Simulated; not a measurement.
# Ti: candidate structures, part 4 of 4

Aim: relax 2 candidate structures of Ti by the same steps and rank them by energy.

DFT PBEsol, scalar-relativistic, plane waves, PAW. The steps go on from the part before.

## (8) Full relaxation (candidate B)

File input.yaml:

```yaml
crystal:
  lattice:
    - [4.5084902829, 0.0, 0.0]
    - [-2.2542451415, 3.9044671177, 0.0]
    - [0.0, 0.0, 4.2849914554]
  atoms:
    - { symbol: Ti, position: [0.0, 0.0, 0.25] }
    - { symbol: Ti, position: [0.0, 0.0, 0.75] }
    - { symbol: Ti, position: [0.3333333333, 0.6666666667, 0.75] }
    - { symbol: Ti, position: [0.6666666667, 0.3333333333, 0.25] }
basis:
  ecutwfc: 420
kpoints:
  mp_grid: { grid: [12, 12, 12] }
hamiltonian:
  xc: pbesol
scf:
  occupations: { method: gaussian, width: 0.1 }
output:
  forces: true
  stress: true
  eigenvalues: true
relax:
  adjacent_minimum: "off"
  f_tol: 0.01
  max_steps: 80
  cell: { stress_tol: 0.05 }
```

Standard output:

```text
Warning: RAYON_NUM_THREADS=1 ignored (pool sized by the plan → 1); use --threads N
Engine: dft, x86_64-unknown-linux-gnu
Pseudopotentials: kind: paw
Pseudopotential: Ti, paw, valence charge 12, recommended cutoff 420 eV (normal), Ti.paw
Functional definition: PBEsol
  exchange = pbesol_x
  correlation = pbesol_c
Crystal: 4 atoms, lattice volume = 75.430 Å³
Basis set: ecut = 420 eV, 1485 PW (Γ), exchange–correlation on 64×64×60 points (8 copies of the dense FFT grid, shifted against one another)
Bands: 29, of which v1, the nominal top of the filled ones, is band 24 counted from 1 (23 counted from 0)
Symmetry: 24 space group operations
Space group: P63/mmc (ITA 194), of the structure as read, at distance tolerance 4.2e-5 Å
k-points: 133 of 1728
Non-local potential: Ti, projectors of the file, l = 0: 3, l = 1: 2, l = 2: 3, l = 3: 1
PAW form: soft (Blöchl's): semilocal exchange-correlation on the pseudo side does not see the compensation charge
PAW frozen core: Ti, regenerated for the run's functional, and the local potential with it (the file was generated under x = pbe(κ = 0.804, μ = 0.2195149727645171), c = pbe(β = 0.06672455060314922))
PAW one-centre angular grid: Ti, 590 points (default); XC on 64 Gauss nodes
Initial density: superposition of atomic densities (neutral atoms: chi_scale 0, normalization atom), corrected by the library's trained network
Initial wavefunctions: pseudopotential atomic-orbital guess
Functional: x = pbesol(κ = 0.804, μ = 0.12345679012345678), c = pbesol(β = 0.046)
SCF iter   1: F=—  HF=-9891.666705 eV  |F-HF|=—  |Δ(HF+E_count)|=         —  Δρ=1.37e-2  dr2=1.46e-1  ethr=1.77e-3  ⟨swp⟩=4.1  Hψ=15410  notcnv=0
preconditioner: auto → Kerker (q_TF=auto, 2.530 Å⁻¹)  [metal: Δε(μ)=0.008 eV  Ē_g=2.192 eV  σ=0.100 eV  W_gap=0.04  n_scr=20 (ndim 8)  ℏωp=17.1 eV  f_vac=0.000  D(μ)=6.24/eV (n_scr^D=70)]
SCF iter   2: F=—  HF=-9891.636076 eV  |F-HF|=—  |Δ(HF+E_count)|=   3.06e-2  Δρ=5.47e-3  dr2=2.18e-2  ethr=3.04e-4  ⟨swp⟩=2.1  Hψ=6473  notcnv=0  defer=9
SCF iter   3: F=—  HF=-9891.630640 eV  |F-HF|=—  |Δ(HF+E_count)|=   5.44e-3  Δρ=1.28e-3  dr2=1.11e-3  ethr=4.55e-5  ⟨swp⟩=2.0  Hψ=4844  notcnv=0  defer=9
SCF iter   4: F=—  HF=-9891.630568 eV  |F-HF|=—  |Δ(HF+E_count)|=   7.19e-5  Δρ=3.11e-4  dr2=1.00e-4  ethr=2.31e-6  ⟨swp⟩=2.0  Hψ=4852  notcnv=0  defer=9
SCF iter   5: F=—  HF=-9891.630601 eV  |F-HF|=—  |Δ(HF+E_count)|=   3.30e-5  Δρ=1.31e-4  dr2=1.59e-5  ethr=2.08e-7  ⟨swp⟩=2.0  Hψ=4755  notcnv=0  defer=9
SCF iter   6: F=—  HF=-9891.630599 eV  |F-HF|=—  |Δ(HF+E_count)|=   1.97e-6  Δρ=3.71e-5  dr2=1.21e-6  ethr=3.32e-8  ⟨swp⟩=2.5  Hψ=6202  notcnv=0  defer=9
SCF iter   7: F=-9891.630599 eV  HF=-9891.630599 eV  |F-HF|=4.69e-9  |Δ(HF+E_count)|=   1.74e-7  Δρ=8.18e-6  dr2=3.95e-8  ethr=2.08e-10  ⟨swp⟩=3.7  Hψ=15492  notcnv=0
the search or the solves at the SCF's close seem to have found levels that the self-consistency loop had missed (the run counts 1). By its estimate they hold under 1e-12 electrons; where the run keeps them, the occupations were computed again with them
SCF 1 converged in 7 iterations: F = -9891.630599 eV  dr2 = 3.95e-8
relax step   1: F+E_penalty+E_count = -9891.63059921 eV  Δ(F+E_penalty+E_count) = +0.000e0 eV  max|allowed force component| = 2.059e-16 eV/Å  Δτ_max = 0.0000 Å  P = -1.009 GPa  Ω = 75.430 Å³  (7 SCF iters, dr2 threshold 1.00e-7 eV, accepted)
Crystal: 4 atoms, lattice volume = 75.048 Å³
Initial density: handed on by an earlier stage of this run
Initial wavefunctions: those handed on with the density
iter 1 solved again at ethr=9.43e-5 eV; its pass at ethr=3.10e-3 eV (dr2=4.53e-2 eV) is discarded
SCF iter   1: F=—  HF=-9891.648304 eV  |F-HF|=—  |Δ(HF+E_count)|=         —  Δρ=5.29e-3  dr2=4.61e-2  ethr=9.43e-5  ⟨swp⟩=1.0  Hψ=20076  notcnv=0
preconditioner: auto → Kerker (q_TF=auto, 2.532 Å⁻¹)  [metal: Δε(μ)=0.005 eV  Ē_g=2.191 eV  σ=0.100 eV  W_gap=0.03  n_scr=20 (ndim 8)  ℏωp=17.1 eV  f_vac=0.000  D(μ)=5.99/eV (n_scr^D=70)]
SCF iter   2: F=—  HF=-9891.644545 eV  |F-HF|=—  |Δ(HF+E_count)|=   3.76e-3  Δρ=1.40e-3  dr2=3.56e-3  ethr=9.43e-5  ⟨swp⟩=1.9  Hψ=4410  notcnv=0
SCF iter   3: F=—  HF=-9891.644034 eV  |F-HF|=—  |Δ(HF+E_count)|=   5.11e-4  Δρ=4.52e-4  dr2=1.97e-4  ethr=7.41e-6  ⟨swp⟩=2.0  Hψ=4491  notcnv=0
SCF iter   4: F=—  HF=-9891.644021 eV  |F-HF|=—  |Δ(HF+E_count)|=   1.24e-5  Δρ=9.51e-5  dr2=5.58e-6  ethr=4.10e-7  ⟨swp⟩=2.0  Hψ=6109  notcnv=0
iter 5 did not close the SCF: its close was put off for the readings that it lacked (scf_convergence_deferred on its scf_iter line)
SCF iter   5: F=-9891.644021 eV  HF=-9891.644021 eV  |F-HF|=1.90e-7  |Δ(HF+E_count)|=   3.21e-7  Δρ=1.69e-5  dr2=2.68e-7  ethr=1.16e-8  ⟨swp⟩=2.0  Hψ=4958  notcnv=0
SCF iter   6: F=-9891.644021 eV  HF=-9891.644021 eV  |F-HF|=1.84e-8  |Δ(HF+E_count)|=   9.87e-9  Δρ=4.89e-6  dr2=2.31e-8  ethr=5.58e-10  ⟨swp⟩=2.8  Hψ=13526  notcnv=0
SCF 2 converged in 6 iterations: F = -9891.644021 eV  dr2 = 2.31e-8
relax step   2: F+E_penalty+E_count = -9891.64402079 eV  Δ(F+E_penalty+E_count) = -1.342e-2 eV  max|allowed force component| = 1.527e-16 eV/Å  Δτ_max = 0.0000 Å  P = -0.497 GPa  Ω = 75.048 Å³  energy of the carried Pulay correction = +6.752e-5 eV  (6 SCF iters, dr2 threshold 4.00e-7 eV, accepted)
Crystal: 4 atoms, lattice volume = 74.719 Å³
Basis set: ecut = 420 eV, 1461 PW (Γ), exchange–correlation on 64×64×60 points (8 copies of the dense FFT grid, shifted against one another)
iter 1 solved again at ethr=1.12e-4 eV; its pass at ethr=3.10e-3 eV (dr2=5.38e-2 eV) is discarded
SCF iter   1: F=—  HF=-9891.653638 eV  |F-HF|=—  |Δ(HF+E_count)|=         —  Δρ=5.76e-3  dr2=5.46e-2  ethr=1.12e-4  ⟨swp⟩=1.0  Hψ=20348  notcnv=0
preconditioner: auto → Kerker (q_TF=auto, 2.534 Å⁻¹)  [metal: Δε(μ)=0.002 eV  Ē_g=2.213 eV  σ=0.100 eV  W_gap=0.01  n_scr=20 (ndim 8)  ℏωp=17.2 eV  f_vac=0.000  D(μ)=5.82/eV (n_scr^D=70)]
SCF iter   2: F=—  HF=-9891.649180 eV  |F-HF|=—  |Δ(HF+E_count)|=   4.46e-3  Δρ=1.57e-3  dr2=4.46e-3  ethr=1.12e-4  ⟨swp⟩=1.8  Hψ=4403  notcnv=0
SCF iter   3: F=—  HF=-9891.648543 eV  |F-HF|=—  |Δ(HF+E_count)|=   6.37e-4  Δρ=4.89e-4  dr2=2.25e-4  ethr=9.28e-6  ⟨swp⟩=2.0  Hψ=4498  notcnv=0
SCF iter   4: F=—  HF=-9891.648521 eV  |F-HF|=—  |Δ(HF+E_count)|=   2.21e-5  Δρ=1.05e-4  dr2=7.00e-6  ethr=4.68e-7  ⟨swp⟩=2.0  Hψ=6135  notcnv=0
iter 5 did not close the SCF: its close was put off for the readings that it lacked (scf_convergence_deferred on its scf_iter line)
SCF iter   5: F=-9891.648520 eV  HF=-9891.648520 eV  |F-HF|=2.43e-7  |Δ(HF+E_count)|=   4.54e-7  Δρ=1.86e-5  dr2=3.31e-7  ethr=1.46e-8  ⟨swp⟩=2.0  Hψ=4823  notcnv=0
SCF iter   6: F=-9891.648520 eV  HF=-9891.648520 eV  |F-HF|=2.06e-8  |Δ(HF+E_count)|=   1.63e-8  Δρ=5.32e-6  dr2=2.49e-8  ethr=6.89e-10  ⟨swp⟩=3.2  Hψ=13779  notcnv=0
the search or the solves at the SCF's close seem to have found levels that the self-consistency loop had missed (the run counts 1). By its estimate they hold under 1e-12 electrons; where the run keeps them, the occupations were computed again with them
SCF 3 converged in 6 iterations: F = -9891.648520 eV  dr2 = 2.49e-8
relax step   3: F+E_penalty+E_count = -9891.64852014 eV  Δ(F+E_penalty+E_count) = -4.499e-3 eV  max|allowed force component| = 1.642e-16 eV/Å  Δτ_max = 0.0000 Å  P = +0.031 GPa  Ω = 74.719 Å³  energy of the carried Pulay correction = +1.311e-4 eV  (6 SCF iters, dr2 threshold 4.00e-7 eV, accepted)
Crystal: 4 atoms, lattice volume = 74.674 Å³
iter 1 solved again at ethr=4.64e-7 eV; its pass at ethr=3.10e-3 eV (dr2=2.23e-4 eV) is discarded
SCF iter   1: F=—  HF=-9891.648554 eV  |F-HF|=—  |Δ(HF+E_count)|=         —  Δρ=3.96e-4  dr2=2.41e-4  ethr=4.64e-7  ⟨swp⟩=2.0  Hψ=20691  notcnv=0
preconditioner: auto → Kerker (q_TF=auto, 2.535 Å⁻¹)  [metal: Δε(μ)=0.004 eV  Ē_g=2.195 eV  σ=0.100 eV  W_gap=0.02  n_scr=20 (ndim 8)  ℏωp=17.2 eV  f_vac=0.000  D(μ)=6.00/eV (n_scr^D=70)]
SCF iter   2: F=—  HF=-9891.648541 eV  |F-HF|=—  |Δ(HF+E_count)|=   1.31e-5  Δρ=1.22e-4  dr2=2.15e-5  ethr=4.64e-7  ⟨swp⟩=1.9  Hψ=4443  notcnv=0
SCF iter   3: F=—  HF=-9891.648560 eV  |F-HF|=—  |Δ(HF+E_count)|=   1.87e-5  Δρ=3.88e-5  dr2=1.46e-6  ethr=4.48e-8  ⟨swp⟩=1.9  Hψ=4338  notcnv=0
SCF iter   4: F=—  HF=-9891.648559 eV  |F-HF|=—  |Δ(HF+E_count)|=   3.52e-7  Δρ=1.07e-5  dr2=1.04e-7  ethr=3.05e-9  ⟨swp⟩=2.0  Hψ=4750  notcnv=0
iter 5 did not close the SCF: its close was put off for the readings that it lacked (scf_convergence_deferred on its scf_iter line)
SCF iter   5: F=-9891.648559 eV  HF=-9891.648559 eV  |F-HF|=1.91e-9  |Δ(HF+E_count)|=   9.94e-9  Δρ=1.81e-6  dr2=3.05e-9  ethr=2.16e-10  ⟨swp⟩=2.0  Hψ=4779  notcnv=0
SCF iter   6: F=-9891.648559 eV  HF=-9891.648559 eV  |F-HF|=2.87e-10  |Δ(HF+E_count)|=  6.66e-10  Δρ=7.67e-7  dr2=4.84e-10  ethr=6.36e-12  ⟨swp⟩=1.9  Hψ=11815  notcnv=0
SCF 4 converged in 6 iterations: F = -9891.648559 eV  dr2 = 4.84e-10
relax step   4: F+E_penalty+E_count = -9891.64855947 eV  Δ(F+E_penalty+E_count) = -3.933e-5 eV  max|allowed force component| = 2.267e-16 eV/Å  Δτ_max = 0.0000 Å  P = +0.056 GPa  Ω = 74.674 Å³  energy of the carried Pulay correction = +1.336e-4 eV  (6 SCF iters, dr2 threshold 9.21e-8 eV, accepted)
Crystal: 4 atoms, lattice volume = 74.729 Å³
iter 1 solved again at ethr=4.36e-8 eV; its pass at ethr=3.10e-3 eV (dr2=2.09e-5 eV) is discarded
SCF iter   1: F=—  HF=-9891.648534 eV  |F-HF|=—  |Δ(HF+E_count)|=         —  Δρ=1.12e-4  dr2=2.08e-5  ethr=4.36e-8  ⟨swp⟩=2.1  Hψ=20643  notcnv=0
preconditioner: auto → Kerker (q_TF=auto, 2.534 Å⁻¹)  [metal: Δε(μ)=0.003 eV  Ē_g=2.195 eV  σ=0.100 eV  W_gap=0.02  n_scr=20 (ndim 8)  ℏωp=17.2 eV  f_vac=0.000  D(μ)=5.99/eV (n_scr^D=70)]
SCF iter   2: F=—  HF=-9891.648576 eV  |F-HF|=—  |Δ(HF+E_count)|=   4.23e-5  Δρ=2.67e-5  dr2=1.43e-6  ethr=4.34e-8  ⟨swp⟩=1.9  Hψ=4471  notcnv=0
SCF iter   3: F=—  HF=-9891.648565 eV  |F-HF|=—  |Δ(HF+E_count)|=   1.09e-5  Δρ=8.82e-6  dr2=1.13e-7  ethr=2.97e-9  ⟨swp⟩=2.0  Hψ=4503  notcnv=0
iter 4 did not close the SCF: its close was put off for the readings that it lacked (scf_convergence_deferred on its scf_iter line)
SCF iter   4: F=-9891.648565 eV  HF=-9891.648565 eV  |F-HF|=6.54e-9  |Δ(HF+E_count)|=   1.74e-8  Δρ=3.26e-6  dr2=1.08e-8  ethr=2.35e-10  ⟨swp⟩=2.0  Hψ=4905  notcnv=0
iter 5 did not close the SCF: its close was put off for the readings that it lacked (scf_convergence_deferred on its scf_iter line)
SCF iter   5: F=-9891.648565 eV  HF=-9891.648565 eV  |F-HF|=9.95e-10  |Δ(HF+E_count)|=   1.70e-9  Δρ=1.11e-6  dr2=1.38e-9  ethr=2.24e-11  ⟨swp⟩=2.0  Hψ=4916  notcnv=0
SCF iter   6: F=-9891.648565 eV  HF=-9891.648565 eV  |F-HF|=2.73e-11  |Δ(HF+E_count)|=  1.16e-10  Δρ=2.39e-7  dr2=4.10e-11  ethr=2.87e-12  ⟨swp⟩=2.0  Hψ=11550  notcnv=0
SCF 5 converged in 6 iterations: F = -9891.648565 eV  dr2 = 4.10e-11
relax step   5: F+E_penalty+E_count = -9891.64856513 eV  Δ(F+E_penalty+E_count) = -5.658e-6 eV  max|allowed force component| = 1.642e-16 eV/Å  Δτ_max = 0.0000 Å  P = +0.001 GPa  Ω = 74.729 Å³  energy of the carried Pulay correction = +1.276e-4 eV  (6 SCF iters, dr2 threshold 1.20e-8 eV, accepted)
Initial wavefunctions: pseudopotential atomic-orbital guess (no wavefunctions were taken with the density)
iter 1 solved again at ethr=4.89e-8 eV; its pass at ethr=3.10e-3 eV (dr2=2.35e-5 eV) is discarded
SCF iter   1: F=—  HF=-9891.648386 eV  |F-HF|=—  |Δ(HF+E_count)|=         —  Δρ=9.96e-5  dr2=1.81e-7  ethr=4.89e-8  ⟨swp⟩=3.3  Hψ=25452  notcnv=0
SCF iter   2: F=—  HF=-9891.648416 eV  |F-HF|=—  |Δ(HF+E_count)|=   2.99e-5  Δρ=5.07e-5  dr2=4.84e-8  ethr=3.78e-10  ⟨swp⟩=2.0  Hψ=5990  notcnv=0
SCF iter   3: F=—  HF=-9891.648415 eV  |F-HF|=—  |Δ(HF+E_count)|=   1.01e-6  Δρ=6.70e-7  dr2=1.72e-10  ethr=1.01e-10  ⟨swp⟩=1.0  Hψ=3858  notcnv=0
iter 4 did not close the SCF: its close was put off for the readings that it lacked (scf_convergence_deferred on its scf_iter line)
SCF iter   4: F=-9891.648415 eV  HF=-9891.648415 eV  |F-HF|=7.28e-12  |Δ(HF+E_count)|=  6.00e-11  Δρ=2.55e-7  dr2=1.34e-11  ethr=1.00e-12  ⟨swp⟩=2.1  Hψ=4827  notcnv=0
iter 5 did not close the SCF: its close was put off for the readings that it lacked (scf_convergence_deferred on its scf_iter line)
SCF iter   5: F=-9891.648415 eV  HF=-9891.648415 eV  |F-HF|=1.82e-12  |Δ(HF+E_count)|=  7.28e-12  Δρ=8.11e-8  dr2=3.21e-12  ethr=1.00e-12  ⟨swp⟩=1.0  Hψ=3857  notcnv=0
iter 6 did not close the SCF: its close was put off for the readings that it lacked (scf_convergence_deferred on its scf_iter line)
SCF iter   6: F=-9891.648415 eV  HF=-9891.648415 eV  |F-HF|=1.82e-12  |Δ(HF+E_count)|=  1.82e-12  Δρ=1.25e-8  dr2=1.57e-13  ethr=1.00e-12  ⟨swp⟩=1.0  Hψ=3857  notcnv=0
iter 7 did not close the SCF: its close was put off for the readings that it lacked (scf_convergence_deferred on its scf_iter line)
SCF iter   7: F=-9891.648415 eV  HF=-9891.648415 eV  |F-HF|=0.00e0  |Δ(HF+E_count)|=  1.82e-12  Δρ=6.13e-9  dr2=4.33e-14  ethr=1.00e-12  ⟨swp⟩=1.0  Hψ=3857  notcnv=0
SCF iter   8: F=-9891.648415 eV  HF=-9891.648415 eV  |F-HF|=3.64e-12  |Δ(HF+E_count)|=  3.64e-12  Δρ=2.99e-9  dr2=4.18e-15  ethr=1.00e-12  ⟨swp⟩=1.4  Hψ=8356  notcnv=0
SCF 6 converged in 8 iterations: F = -9891.648415 eV  dr2 = 4.18e-15
relax step   6: F+E_penalty+E_count = -9891.64841454 eV  Δ(F+E_penalty+E_count) = +1.506e-4 eV  max|allowed force component| = 1.041e-16 eV/Å  Δτ_max = 0.0000 Å  P = +0.005 GPa  Ω = 74.729 Å³  stress off target by 7.75e-3 GPa  SCF on the basis re-selected at this cell (its energy is not comparable with the rows above)  (8 SCF iters)
basis re-selected at this cell: Δ(F+E_penalty+E_count) = +1.506e-4 eV, ΔP = +0.004 GPa vs the last step (what re-selecting the basis moved, of the pressure what is left beyond the Pulay correction that the steps carried, after the strain that the cell walked since its last selection, with what the two solves' SCF thresholds leave and, on support functions, any second-order correction that the steps lacked; it is no measure of the basis error at this ecutwfc). This SCF's stress stands 7.75e-3 GPa from its target on what of the cell is left free (relax.cell.stress_tol is 5.00e-2 GPa) and its largest allowed force component is 1.04e-16 eV/Å (relax.f_tol is 1.00e-2 eV/Å): within both
SCF converged after 8 iterations
Free energy (F): -9891.648415 eV
Harris-Foulkes:  -9891.648415 eV  (|F-HF|=3.64e-12)
Internal energy: -9891.618463 eV  (E = F + TS)
E sigma→0 (E₀):  -9891.633439 eV
Entropy (-TS):   -0.029951 eV (-7.488 meV/atom)
Fermi energy:    11.747965 eV
--- Per-component energies (eV) ---
  E_band       = -691.008227
  E_kinetic    = 1098.667003
  E_local      = -3862.408068  (includes V_loc(G=0)·N_el)
  E_nonlocal   = 46.548461
  E_hartree    = 1601.663455
  E_xc         = -386.186743
  E_vxc        = -485.310661  (∫ρ·V_xc dr)
  E_paw        = -4096.075534  (= ΣΔE_a)
  E_vpaw       = -691.832333  (= ΣTr[D̂ρ^β])
  E_aug_tail   = 0.000461  (compensation charges beyond the density's cutoff)
  E_ewald      = -4294.385036
  E_core_change = 0.557537  (= ΣΔE_core)
  E_smearing   = -0.029951  (= −TS)
  E_closure    = -0.000000  (closes the sum)
  Σ components = -9891.648415   (vs F -9891.648415, Δ=0.00e0)
--- Forces (eV/Å), atoms counted from 1 ---
  atom   1  Ti    -0.00000000    -0.00000000     0.00000000
  atom   2  Ti     0.00000000     0.00000000    -0.00000000
  atom   3  Ti    -0.00000000    -0.00000000    -0.00000000
  atom   4  Ti     0.00000000     0.00000000     0.00000000
  max |Σ_I F_I| component: 2.78e-17 eV/Å
--- Stress (GPa, compression-positive) ---
        0.003195      -0.000000       0.000000
       -0.000000       0.003195       0.000000
        0.000000       0.000000       0.007749
  P = ⅓ Tr σ = 0.0047 GPa (0.047 kbar)
--- Band table (eV; the first three rows and the last of 133) ---
  k-point 0: bands = ["-45.0345", "-45.0023", "-44.3182", "-43.2827", "-22.5676", "-21.4506", "-21.4300", "-21.4300", "-21.4110", "-21.4110", "-21.3807", "-20.4666", "-20.4666", "-19.8626", "-19.8626", "-18.1700", "6.3593", "9.8860", "9.8860", "10.2535", "10.4712", "11.2484", "11.2484", "11.6445", "11.6445", "12.1547", "12.1547", "12.8285", "12.8285"]
  k-point 1: bands = ["-45.0337", "-45.0028", "-44.3024", "-43.3024", "-22.5009", "-21.4491", "-21.4288", "-21.4288", "-21.4107", "-21.4107", "-21.3826", "-20.4578", "-20.4578", "-19.8741", "-19.8741", "-18.2557", "6.4244", "9.9279", "9.9279", "10.3943", "10.4349", "11.2743", "11.2743", "11.5530", "11.5530", "12.2291", "12.2291", "12.8393", "12.8393"]
  k-point 2: bands = ["-45.0314", "-45.0040", "-44.2559", "-43.3596", "-22.3048", "-21.4439", "-21.4254", "-21.4254", "-21.4100", "-21.4100", "-21.3880", "-20.4317", "-20.4317", "-19.9078", "-19.9078", "-18.5039", "6.6165", "10.0425", "10.0425", "10.3019", "10.8038", "11.3602", "11.3602", "11.3679", "11.3679", "12.3603", "12.3603", "12.8759", "12.8759"]
  k-point 132: bands = ["-45.0077", "-45.0077", "-43.8388", "-43.8388", "-21.5012", "-21.5012", "-21.3786", "-21.3786", "-21.3350", "-21.3350", "-20.4957", "-20.4957", "-20.2650", "-20.2650", "-20.1391", "-20.1391", "9.8400", "9.8400", "10.0895", "10.0895", "10.6251", "10.6251", "11.6711", "11.6711", "12.3423", "12.3423", "12.3514", "12.3514", "13.6904"]
--- Relaxed structure (5 steps of the walk, 5 accepted, 1 SCFs on fresh bases) ---
  F+E_penalty+E_count = -9891.64841454 eV   max|allowed force component| = 1.041e-16 eV/Å   (the final SCF, on the basis selected at the relaxed cell)
  cell:  # Å, volume = 74.7286 Å³
    - [4.528863619400867, 2.8998029131705274e-11, 0.0]
    - [-2.2644318097255463, 3.922110944661792, 0.0]
    - [0.0, 0.0, 4.207052092674711]
  atoms:
    - { symbol: Ti, position: [7.422924803006626e-34, 5.590316265512334e-34, 0.25] }
    - { symbol: Ti, position: [-1.2119205322216208e-34, -4.274947732483616e-34, 0.7499999999999999] }
    - { symbol: Ti, position: [0.3333333333333332, 0.6666666666666665, 0.7499999999999999] }
    - { symbol: Ti, position: [0.6666666666666665, 0.3333333333333332, 0.25] }
```

Run time: 44 s. Hardware: 1 thread of an x86-64 CPU, shared host; peak memory 0.58 GiB.

The steps of the relaxation:

```
step  E - E(step 1) (eV/cell)  largest force component (eV/Å)  pressure (GPa)  volume (Å³)
   1                   0.0000                          0.0000           -1.01        75.43
   2                  -0.0134                          0.0000           -0.50        75.05
   3                  -0.0179                          0.0000            0.03        74.72
   4                  -0.0180                          0.0000            0.06        74.67
   5                  -0.0180                          0.0000            0.00        74.73
   6                  -0.0178                          0.0000            0.00        74.73
```

Step 1 is the start. Step 6 repeats the geometry before it on a plane-wave basis chosen anew for that cell, so its energy need not be comparable with the rows above.

|  | before | after | change |
| --- | --- | --- | --- |
| a (Å) | 4.508 | 4.529 | +0.5 % |
| b (Å) | 4.508 | 4.529 | +0.5 % |
| c (Å) | 4.285 | 4.207 | -1.8 % |
| volume (Å³/atom) | 18.86 | 18.68 | -0.9 % |
| shortest distance (Å) | 2.142 | 2.104 | -1.8 % |
| space group (0.01 Å) | P6_3/mmc | P6_3/mmc | same |

The run keeps the 24 symmetry operations of the start, so it could not have lowered the symmetry.

## (9) Results

This closing draws on all 4 parts.

| candidate | start | space group at the end | atoms | volume (Å³/atom) | energy above the lowest (meV/atom) | gap on the mesh (eV) |
| --- | --- | --- | --- | --- | --- | --- |
| A | simple hexagonal type (P6/mmm, No. 191) | P6/mmm | 1 | 16.89 | 0.0 | 0.00 |
| B | graphite type (P6_3/mmc, No. 194) | P6_3/mmc | 4 | 18.68 | 635.2 | 0.00 |

What this shows: A (P6/mmm) is lowest, 635 meV/atom under B. The ranking holds among these candidates alone.
